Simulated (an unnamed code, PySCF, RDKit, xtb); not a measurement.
# Which structure has the formula GaAlN2H2?

Only the formula GaAlN2H2 is given. Aim: find the structure of lowest free energy at 298.15 K, then its properties.

Plan: many cheap relaxations first (GFN2-xTB), then density-functional screening, relaxation at B3LYP/6-31G*, vibrations and a final energy. The numbers are computed, not measured.

7 further runs of the same task are left out: 7 set aside as unsound or not needed.

## 1. Possible bonding patterns

All bonding patterns within simple valence rules are listed by program: one Lewis structure each, at most two rings and one unusual centre or charged pair. O–O, O–halogen and N–halogen bonds and N–N–N chains are not drawn. That gives 63 candidates, of which 3 could not be built in three dimensions.

c005 [Ga][N+]1=[N][AlH2-]1; c042 N=[N][AlH][Ga] (triplet); c043 [N]1=[N+]2[AlH][Ga@H-]12; c062 [N]1=[N][GaH][AlH]1; c065 N=[N][GaH][Al] (triplet); c134 [AlH2][Ga]1[N]=[N]1; c147 [Al][N+]1=[N][GaH2-]1; c203 [NH]1[N@]2[Ga+][Al@H-]12; c219 [Al]/[N]=[N]/[GaH2] (triplet); c221 [N]1=[N+]2[GaH][Al@H-]12; c228 [Al][N+]1=[N][GaH2-]1 (triplet); c229 [N]1=[N+]2[GaH2-][Al]12; c244 [N]1=[N+]2[AlH2-][Ga]12; c278 [NH2][Al]1[N-][Ga+]1; c290 [N]1=[N][GaH2-][Al+]1; c305 [NH2][Ga]1[N-][Al+]1; c315 [Ga][Al@@H-]1[N]=[NH+]1 (triplet); c361 [AlH2][N@]1[N-][Ga+]1; c381 [NH]1[Al]2[NH][Ga]12; c398 [N]1=[N][Ga+][AlH2-]1; c405 [AlH2]/[N]=[N]\[Ga]; c416 [N-]1[AlH][NH][Ga+]1; c423 [Al][Ga@@H-]1[N]=[NH+]1 (triplet); c440 [AlH]1[N@]2[GaH][N@]12; c449 N#[N+][GaH2-][Al]; c458 [Ga][Al]1[NH][NH]1 (triplet); c470 N#[N+][AlH2-][Ga]; c486 [Ga][Al@@H-]1[N]=[NH+]1; c509 [Al][Ga@@H-]1[N]=[NH+]1; c512 [N-]1[N@@H+]2[GaH][Al]12; c513 [Ga][Al]1[NH][NH]1; c538 [N-]1[NH][AlH][Ga+]1; c546 [N-]=[N+]1[AlH][GaH]1; c556 [NH]1[N@]2[Al+][Ga@H-]12; c578 N=[N][AlH][Ga]; c583 [NH]1[N@]2[AlH][Ga]12; c584 [Al][N@]1[NH][GaH]1; c633 [AlH2]/[N]=[N]/[Ga]; c692 [Ga][N@]1[NH][AlH]1 (triplet); c700 [NH]1[N@]2[GaH][Al]12; and 20 more.

Candidates are built by distance geometry, with a force field where one applies, in up to four conformers (letters a to d). 16 starts with atoms placed at random are added, to find patterns that the rules miss.

## 2. Cheap relaxation of all starts

All 104 starts are relaxed the same way. One of them, c290a (enumerated, embedded by distance geometry and UFF), in full:

Contents of start.xyz:

```xyz
6
c290a
Al    -1.974969     1.518669     0.109081
Ga    -0.016049     1.723403    -0.145993
N     -1.484829     1.590648     1.962975
N     -0.198778     1.676458     1.833514
H      0.413821     3.165774    -0.761847
H      0.797906     0.424397    -0.696414
```

The run is started by

```console
$ xtb start.xyz --gfn 2 --opt
```

Log, shortened:

```text
* xtb version 6.7.1
[...]
          :  # basis functions                  30          :
[...]
          :  # electrons                        18          :
[...]
          :  Hamiltonian                  GFN2-xTB          :
[...]
          :  net charge                          0          :
          :  unpaired electrons                  0          :
[...]
   *** convergence criteria satisfied after 22 iterations ***
[...]
   *** GEOMETRY OPTIMIZATION CONVERGED AFTER 14 ITERATIONS ***
[...]
   *** convergence criteria satisfied after 3 iterations ***
[...]
         ::                     SUMMARY                     ::
         :::::::::::::::::::::::::::::::::::::::::::::::::::::
         :: total energy              -9.000736610847 Eh    ::
         :: gradient norm              0.000722354403 Eh/a0 ::
         :: HOMO-LUMO gap              0.359354804556 eV    ::
         ::.................................................::
         :: SCC energy                -9.061205602554 Eh    ::
         :: -> isotropic ES            0.023048848522 Eh    ::
         :: -> anisotropic ES          0.000671365854 Eh    ::
         :: -> anisotropic XC          0.010878378988 Eh    ::
         :: -> dispersion             -0.003534387277 Eh    ::
         :: repulsion energy           0.060468991707 Eh    ::
         :: add. restraining           0.000000000000 Eh    ::
         :: total charge              -0.000000000000 e     ::
         :::::::::::::::::::::::::::::::::::::::::::::::::::::
[...]
         9        1.9981           -0.3511941              -9.5565 (HOMO)
        10        0.0019           -0.3379881              -9.1971 (LUMO)
[...]
          | TOTAL ENERGY               -9.000736610847 Eh   |
          | GRADIENT NORM               0.000722354403 Eh/α |
          | HOMO-LUMO GAP               0.359354804556 eV   |
           -------------------------------------------------
[...]
```

## 3. Distinct minima at GFN2-xTB

101 of the 104 relaxations converged; 52 ended on a minimum already found. 49 distinct structures remain, the lowest 22 here:

```csv
label,start,SMILES after,spin,energy (kcal/mol),note
c734,random,[NH][Al][NH][Ga] ‡,singlet,0.0,
c278a,drawn,[NH2][Al][N][Ga] ‡,singlet,0.1,bonds changed
c200,random,[NH][Al][NH][Ga] ‡,singlet,0.1,
c324,random,[NH2][Al][N][Ga] ‡,singlet,0.4,
c793,random and drawn,[AlH2]1[N]2[Ga][N]12 ‡,singlet,7.9,
c381a,drawn,[NH]1[Al][NH][Ga]1 ‡,singlet,12.1,
c134a,drawn,[AlH2][N][N][Ga] ‡,singlet,17.2,bonds changed
c764b,drawn,[AlH2][N][N][Ga],triplet,18.9,bonds changed
c964,random and drawn,[AlH]1[N]2[Ga][NH]12 ‡,singlet,20.4,
c811a,drawn,[AlH2]1[N]2[Ga][N]12 ‡,triplet,21.5,bonds changed
c860,random,[Al]1[NH]2[Ga][NH]12 ‡,singlet,25.8,
c583a,drawn,[AlH][N]1[NH][Ga]1 ‡,singlet,33.3,bonds changed
c513a,drawn,[Al][NH][NH][Ga] ‡,singlet,37.1,bonds changed
c556a,drawn,[Al][N]1[NH2][Ga]1 ‡,singlet,41.0,bonds changed
c305b,drawn,[NH2][Ga][N][Al] ‡,singlet,48.1,bonds changed
c305a,drawn,[NH2][Ga][N][Al] ‡,singlet,48.3,bonds changed
c315b,drawn,[AlH][N]1[NH][Ga]1,triplet,49.5,bonds changed
c416a,drawn and random,[N]1[AlH][NH][Ga]1 ‡,singlet,50.2,bonds changed
c692a,drawn,[Ga][N@]1[NH][AlH]1,triplet,51.2,
c065a,drawn,[Ga][N@]1[NH][AlH]1,triplet,51.5,bonds changed
c315a,drawn,[AlH][N]1[NH][Ga]1,triplet,51.6,bonds changed
c470a,drawn,[N][N][AlH2][Ga] ‡,singlet,54.5,
```

‡ marks the bonded skeleton alone, with all bonds drawn single: no Lewis structure was assigned that passes a check against the bond lengths.

GFN2-xTB has no spin polarisation, so it can't rank spin states and is rough for open shells.

## 4. Second filter: single points

A choice of the minima (the low ones first, few conformers of a pattern, up to a cap) and the lowest that fell apart get a single point at r2SCAN-D4/def2-SVP on the tight-binding geometry, and one at HF/STO-3G for comparison. The lowest singlets are also tried as triplets at the same geometry (label ending in t). The first, c734:

Contents of input.yaml:

```yaml
crystal:
  periodic: [false, false, false]
  atoms:
    - {symbol: Al, position_ang: [0.033951, -0.987393, -0.197798]}
    - {symbol: Ga, position_ang: [-0.324956, 1.586878, 2.364212]}
    - {symbol: N, position_ang: [0.697372, -2.102559, -1.296590]}
    - {symbol: N, position_ang: [-0.629990, 0.210438, 0.983727]}
    - {symbol: H, position_ang: [1.715606, -2.058885, -1.275361]}
    - {symbol: H, position_ang: [-1.652573, 0.129631, 0.879361]}
basis:
  gaussian: {orbitals: def2-SVP}
output: {orbitals: {seedname: orbitals}}
hamiltonian: {xc: r2scan, dispersion: d4}
scf: {lower_state_search: "off"}
```

The run is started by

```console
$ dft run input.yaml --threads 2 --pin off --max-ram 4350MiB --events-out events.jsonl --progress --plain --runs-dir runs
```

Log, shortened:

```text
Warning: RAYON_NUM_THREADS=2 ignored (pool sized by the plan → 2); use --threads N
Functional definition: r2SCAN
  name "r2SCAN"
[...]
1008 factors; their error is unknown
[...]
mean field -61973.26083338 eV, -2277.4753286416 hartree, gradient 8.2e-6 eV, S^2 0.000000; 0 other end points of the search recorded, 0 dependent functions left out
reference -61973.26084459 eV, -2277.4753290536 hartree; 30, 30 occupied and 58, 58 virtual orbitals, 1008 factors
Total energy: -61973.29491576 eV, -2277.4765811461 hartree
Checks for a lower state left out: stability, starts, cluster_reference, orbital_swaps, neighbouring_geometries, increment
```

Wall time 0.97 s (2 threads of Intel Xeon Platinum 8375C at 2.90GHz (Ice Lake), shared host).

Relative energies in kcal/mol, each column from its lowest structure that stays in one piece:

```csv
label,SMILES,spin,GFN2-xTB,HF/STO-3G,r2SCAN-D4/def2-SVP
c278a,[NH2][Al][N][Ga] ‡,singlet,0.1,121.2,0.0
c324,[NH2][Al][N][Ga] ‡,singlet,0.4,121.3,0.2
c381a,[NH]1[Al][NH][Ga]1 ‡,singlet,12.1,155.5,14.4
c200,[NH][Al][NH][Ga] ‡,singlet,0.1,151.7,20.5
c734,[NH][Al][NH][Ga] ‡,singlet,0.0,152.9,21.1
c793,[AlH2]1[N]2[Ga][N]12 ‡,singlet,7.9,99.1,33.1
c764b,[AlH2][N][N][Ga],triplet,18.9,0.0,40.3
c964,[AlH]1[N]2[Ga][NH]12 ‡,singlet,20.4,124.8,45.6
c381at,[NH]1[Al][NH][Ga]1 ‡,triplet,–,–,48.9
c134a,[AlH2][N][N][Ga] ‡,singlet,17.2,140.2,51.6
c315b,[AlH][N]1[NH][Ga]1,triplet,49.5,56.7,60.2
c719b,[AlH2].[N][N][Ga] ‡,singlet,75.0,220.6,62.3
c278at,[NH2][Al][N][Ga] ‡,triplet,–,–,63.2
c811a,[AlH2]1[N]2[Ga][N]12 ‡,triplet,21.5,3.5,64.7
```

‡ marks the bonded skeleton alone, with all bonds drawn single: no Lewis structure was assigned that passes a check against the bond lengths.

## 5. Patterns that tight binding lost

Some ordinary bonding patterns rearranged or fell apart under GFN2-xTB. Their starts are relaxed at r2SCAN-D4/def2-SVP instead (label ending in r). The first, c134ar:

Contents of input.yaml:

```yaml
crystal:
  periodic: [false, false, false]
  atoms:
    - {symbol: Al, position_ang: [-0.799079, 0.298394, 0.248506]}
    - {symbol: Ga, position_ang: [0.002873, 2.482202, -0.039801]}
    - {symbol: "N", position_ang: [0.530615, 3.935546, 1.378437]}
    - {symbol: "N", position_ang: [-0.548184, 4.191622, 0.721595]}
    - {symbol: H, position_ang: [-2.055629, -0.111097, -0.626931]}
    - {symbol: H, position_ang: [0.449378, -0.622704, 0.543755]}
basis:
  gaussian:
    orbitals: def2-SVP
hamiltonian:
  xc: {name: r2SCAN}
  dispersion: d4
scf:
  lower_state_search: "off"
relax:
  f_tol: 0.01
output: {orbitals: {seedname: orbitals}}
```

The run is started by

```console
$ dft run input.yaml --threads 2 --pin off --max-ram 4350MiB --events-out events.jsonl --progress --plain --runs-dir runs
```

Log, shortened:

```text
Warning: RAYON_NUM_THREADS=2 ignored (pool sized by the plan → 2); use --threads N
[...]
[... 2 set-up lines as earlier in the session ...]
[...]
1008 factors; their error is unknown
[...]
mean field -61969.94340873 eV, -2277.3534155347 hartree, gradient 3.5e-6 eV, S^2 0.000000; 0 other end points of the search recorded, 0 dependent functions left out
[...]
reference -61969.94342010 eV, -2277.3534159522 hartree; 30, 30 occupied and 58, 58 virtual orbitals, 1008 factors
[...]
Atom 2 at    -0.369395     2.531130     1.104629 Å, force    -0.000980     0.002393    -0.000365 eV/Å
Atom 3 at    -0.116017     3.661765     1.001634 Å, force     0.000530    -0.001599     0.000467 eV/Å
Atom 4 at    -2.116206     0.403509     0.286228 Å, force    -0.000565    -0.000200     0.000585 eV/Å
Atom 5 at     0.591857    -0.158056     0.801445 Å, force     0.000379    -0.000637     0.000500 eV/Å
Dipole moment:     0.087329     0.098645    -0.351536 e Å
Checks for a lower state left out: stability, starts, cluster_reference, orbital_swaps, neighbouring_geometries, increment
```

Run time: 30 s. Hardware: 2 threads of Intel Xeon Platinum 8375C at 2.90GHz (Ice Lake), shared host.

Energies at r2SCAN-D4/def2-SVP after that relaxation, from the lowest structure of the screen (which was not relaxed at this level):

```csv
label,SMILES,spin,energy (kcal/mol)
c134ar,[N]1=[N][Ga+][AlH2-]1,singlet,26.7
c440ar,[N][N][GaH][AlH] ‡,singlet,45.8
c583ar,[N]1[NH][Ga][AlH]1 ‡,singlet,44.9
```

‡ marks the bonded skeleton alone, with all bonds drawn single: no Lewis structure was assigned that passes a check against the bond lengths.

## 6. Refinement at B3LYP/6-31G*

3 candidates are relaxed at B3LYP/6-31G* (chosen among the lowest in one piece). The first, c278a:

Contents of input.yaml:

```yaml
crystal:
  periodic: [false, false, false]
  atoms:
    - {symbol: Al, position_ang: [-0.327020, 1.893648, 0.395559]}
    - {symbol: Ga, position_ang: [0.478264, 5.250539, 1.198664]}
    - {symbol: N, position_ang: [-0.766871, 0.194546, 0.042846]}
    - {symbol: N, position_ang: [0.085222, 3.511083, 0.760019]}
    - {symbol: H, position_ang: [-0.445530, -0.620426, 0.560302]}
    - {symbol: H, position_ang: [-1.394663, -0.128485, -0.689533]}
basis:
  gaussian: {orbitals: 6-31G_st_-spherical.json}
hamiltonian: {xc: {name: B3LYP}}
scf: {lower_state_search: "off"}
relax: {f_tol: 0.003}
```

The basis set 6-31G* is read from a file made from the Basis Set Exchange's data (not shown).

The run is started by

```console
$ dft run input.yaml --threads 2 --pin off --max-ram 4350MiB --events-out events.jsonl --progress --plain --runs-dir runs
```

Log, shortened:

```text
Warning: RAYON_NUM_THREADS=2 ignored (pool sized by the plan → 2); use --threads N
[...]
Functional definition: B3LYP
  name "B3LYP"
[...]
896 factors; integrals over basis functions are off by at most 4.1e-4 eV
[...]
mean field -61981.61551262 eV, -2277.7823574409 hartree, gradient 5.2e-6 eV, S^2 0.000000; 0 other end points of the search recorded, 0 dependent functions left out
[...]
Atom 2 at    -0.767980     0.205094     0.052651 Å, force    -0.000594    -0.002356     0.000336 eV/Å
Atom 3 at     0.091536     3.473220     0.741369 Å, force     0.002120     0.000552    -0.001114 eV/Å
Atom 4 at    -0.432828    -0.598185     0.569857 Å, force    -0.000370     0.001183    -0.000612 eV/Å
Atom 5 at    -1.390941    -0.079993    -0.692813 Å, force     0.000642     0.000769     0.000736 eV/Å
Dipole moment:    -0.274748    -1.052451    -0.223483 e Å
Checks for a lower state left out: stability, starts, cluster_reference, orbital_swaps, neighbouring_geometries, increment
```

Run time: 10 s. Hardware: 2 threads of Intel Xeon Platinum 8375C at 2.90GHz (Ice Lake), shared host.

Energy change by step (eV): 0.0000, -0.0213, -0.0245, -0.0283, -0.0286, -0.0287, -0.0287.

After the run. Bond lengths: Al1–N3 1.770 Å, Al1–N4 1.679 Å, Ga2–N4 1.839 Å, N3–H5 1.012 Å, N3–H6 1.012 Å. Angles: N3–Al1–N4 180.0°, Al1–N4–Ga2 176.1°, Al1–N3–H5 124.6°, Al1–N3–H6 124.6°, H5–N3–H6 110.9°.

## 7. After refinement

```csv
label,spin,r2SCAN-D4/def2-SVP (kcal/mol),"B3LYP/6-31G*, relaxed (kcal/mol)",time
c324,singlet,0.2,0.0,30 s
c278a,singlet,0.0,0.3,10 s
c381a,singlet,14.4,0.9,13 s
```

c324: Bond lengths: Al1–N3 1.771 Å, Al1–N4 1.688 Å, Ga2–N4 1.850 Å, N3–H5 1.013 Å, N3–H6 1.013 Å. Angles: N3–Al1–N4 179.4°, Al1–N4–Ga2 134.6°, Al1–N3–H5 124.6°, Al1–N3–H6 124.6°, H5–N3–H6 110.9°.

c278a: Bond lengths: Al1–N3 1.770 Å, Al1–N4 1.679 Å, Ga2–N4 1.839 Å, N3–H5 1.012 Å, N3–H6 1.012 Å. Angles: N3–Al1–N4 180.0°, Al1–N4–Ga2 176.1°, Al1–N3–H5 124.6°, Al1–N3–H6 124.6°, H5–N3–H6 110.9°.

c381a: Bond lengths: Al1–N3 1.794 Å, Ga2–N3 1.953 Å, Al1–N4 1.794 Å, Ga2–N4 1.953 Å, N3–H5 1.011 Å, N4–H6 1.011 Å. Angles: Al1–N3–Ga2 90.1°, N3–Al1–N4 94.7°, N3–Ga2–N4 85.0°, Al1–N4–Ga2 90.1°, Al1–N3–H5 138.9°, Ga2–N3–H5 130.9°, Al1–N4–H6 138.9°, Ga2–N4–H6 130.9°.

## 8. Vibrations and thermal terms

The lowest few in one piece go on as finalists. Harmonic vibrations at B3LYP/6-31G* test each finalist and give the zero-point energy and the thermal terms. The first, c324:

Contents of input.yaml:

```yaml
crystal:
  periodic: [false, false, false]
  atoms:
    - symbol: Al
      position_ang: [0.024516, 0.248022, -0.010716]
    - symbol: Ga
      position_ang: [0.448121, 0.526950, 3.213067]
    - symbol: "N"
      position_ang: [0.272817, 0.621718, -1.723499]
    - symbol: "N"
      position_ang: [-0.224477, -0.121699, 1.616945]
    - symbol: H
      position_ang: [0.977362, 0.190708, -2.309289]
    - symbol: H
      position_ang: [-0.255690, 1.311362, -2.243468]
basis:
  gaussian:
    orbitals: 6-31G_st_-spherical.json
magnetization:
  spin_polarized: false
  initial_magnetization: 0
phonons: {}
scf:
  lower_state_search: "off"
hamiltonian:
  xc: {name: B3LYP}
```

The basis set 6-31G* is read from a file made from the Basis Set Exchange's data (not shown).

The run is started by

```console
$ dft run input.yaml --threads 2 --pin off --max-ram 4350MiB --events-out events.jsonl --progress --plain --runs-dir runs
```

Log, shortened:

```text
Warning: RAYON_NUM_THREADS=2 ignored (pool sized by the plan → 2); use --threads N
[... 2 set-up lines as earlier in the session ...]
[...]
896 factors; integrals over basis functions are off by at most 4.2e-4 eV
[...]
mean field -61981.65855700 eV, -2277.7839392925 hartree, gradient 1.8e-6 eV, S^2 0.000000; 0 other end points of the search recorded, 0 dependent functions left out
[...]
Atom 4 at     0.977362     0.190708    -2.309289 Å, force     0.000232    -0.000178    -0.000110 eV/Å
Atom 5 at    -0.255690     1.311362    -2.243468 Å, force    -0.000290     0.000294    -0.000309 eV/Å
Dipole moment:     0.127054     0.203082    -1.078060 e Å
Vibrations: 51.78 96.33 165.81 175.50 256.65 466.70 669.58 785.40 1125.97 1597.09 3572.05 3663.21 cm⁻¹, zero-point energy 0.782715 eV
Checks for a lower state left out: stability, starts, cluster_reference, orbital_swaps, neighbouring_geometries, increment
```

It took 47 s on 2 threads of Intel Xeon Platinum 8375C at 2.90GHz (Ice Lake), shared host.

## 9. c278a is a saddle point: moving off it

The lowest mode of c278a is imaginary, 23i cm⁻¹. The structure is pushed 0.25 Å along it and relaxed again.

Contents of input.yaml:

```yaml
crystal:
  periodic: [false, false, false]
  atoms:
    - {symbol: Al, position_ang: [-0.374998, 1.879204, 0.441874]}
    - {symbol: Ga, position_ang: [0.490135, 5.228416, 1.162362]}
    - {symbol: "N", position_ang: [-0.664645, 0.191885, -0.029644]}
    - {symbol: N, position_ang: [-0.101007, 3.478330, 0.879597]}
    - {symbol: H, position_ang: [-0.286429, -0.621720, 0.443522]}
    - {symbol: H, position_ang: [-1.239275, -0.112886, -0.826701]}
basis:
  gaussian:
    orbitals: 6-31G_st_-spherical.json
hamiltonian:
  xc: {name: B3LYP}
scf:
  lower_state_search: "off"
relax:
  f_tol: 0.003
```

The basis set 6-31G* is read from a file made from the Basis Set Exchange's data (not shown).

The run is started by

```console
$ dft run input.yaml --threads 2 --pin off --max-ram 4350MiB --events-out events.jsonl --progress --plain --runs-dir runs
```

Log, shortened:

```text
Warning: RAYON_NUM_THREADS=2 ignored (pool sized by the plan → 2); use --threads N
[...]
[... 2 set-up lines as earlier in the session ...]
[...]
896 factors; integrals over basis functions are off by at most 4.3e-4 eV
[...]
mean field -61981.62900958 eV, -2277.7828534448 hartree, gradient 1.3e-6 eV, S^2 0.000000; 0 other end points of the search recorded, 0 dependent functions left out
[...]
Atom 2 at    -0.624027     0.257531    -0.037537 Å, force     0.000093    -0.000004     0.000051 eV/Å
Atom 3 at    -0.439979     3.500612     1.148709 Å, force    -0.000048     0.000057     0.000048 eV/Å
Atom 4 at    -0.172889    -0.539022     0.395242 Å, force     0.000011     0.000043     0.000159 eV/Å
Atom 5 at    -1.123060    -0.021040    -0.873407 Å, force    -0.000172     0.000098    -0.000109 eV/Å
Dipole moment:    -0.098812    -1.042253    -0.351567 e Å
Checks for a lower state left out: stability, starts, cluster_reference, orbital_swaps, neighbouring_geometries, increment
```

Wall time 35 s (2 threads of Intel Xeon Platinum 8375C at 2.90GHz (Ice Lake), shared host).

The energy changes by -0.33 kcal/mol.

## 10. Zero-point energy and free-energy terms

At 298.15 K and 1 atm, ideal gas, rigid rotor and harmonic oscillator:

```csv
label,SMILES,spin,point group,lowest mode (cm⁻¹),zero-point (kcal/mol),G − E (kcal/mol)
c324,[NH2][Al][N][Ga] ‡,singlet,Cs,52,18.0,-1.9
c381a,[NH]1[Al][NH][Ga]1 ‡,singlet,C2v,93,18.0,-0.2
```

‡ marks the bonded skeleton alone, with all bonds drawn single: no Lewis structure was assigned that passes a check against the bond lengths.

## 11. The final energy

Each finalist gets a single point at CCSD(T)/def2-TZVP.

c324, CCSD(T)/def2-TZVP:

Contents of input.yaml:

```yaml
crystal:
  periodic: [false, false, false]
  atoms:
    - {symbol: Al, position_ang: [0.024516, 0.248022, -0.010716]}
    - {symbol: Ga, position_ang: [0.448121, 0.526950, 3.213067]}
    - {symbol: N, position_ang: [0.272817, 0.621718, -1.723499]}
    - {symbol: "N", position_ang: [-0.224477, -0.121699, 1.616945]}
    - {symbol: H, position_ang: [0.977362, 0.190708, -2.309289]}
    - {symbol: H, position_ang: [-0.255690, 1.311362, -2.243468]}
basis:
  gaussian: {orbitals: def2-TZVP}
correlation: {method: ccsd_t, frozen_orbitals: {H: 0, "N": 1, Al: 5, Ga: 9}}
```

The run is started by

```console
$ dft run input.yaml --threads 2 --pin off --max-ram 4350MiB --events-out events.jsonl --progress --plain --runs-dir runs
```

Log, shortened:

```text
Warning: RAYON_NUM_THREADS=2 ignored (pool sized by the plan → 2); use --threads N
Functional definition: HF
  name "HF"
[...]
1042 factors; integrals over basis functions are off by at most 1.1e-3 eV
[...]
mean field -61914.06374104 eV, -2275.2998756235 hartree, gradient 2.3e-6 eV, S^2 0.000000; 1 other end points of the search recorded, 0 dependent functions left out
16 core orbitals not correlated: weight in the atoms' cores, before any rotation towards them, 1.000 or more for the frozen orbitals, at most 0.000 for the correlated occupied ones
reference -61914.06374104 eV, -2275.2998756235 hartree; 14, 14 occupied and 129, 129 virtual orbitals, 1042 factors
second order -18.90966663 eV of doubles, -0.00000000 eV of singles
cycle   1  -18.05434680 eV  change    8.6e-1 eV  update   1.5e-1
[...]
cycle  11  -18.88149553 eV  change    3.2e-5 eV  update   2.9e-5
perturbative correction -0.96187444 eV, -0.0353482338 hartree
Total energy: -61933.90711101 eV, -2276.0291060196 hartree
```

Run time: 20 s. Hardware: 2 threads of Intel Xeon Platinum 8375C at 2.90GHz (Ice Lake), shared host; peak memory 1.2 GiB.

[end of part 1 of 2]
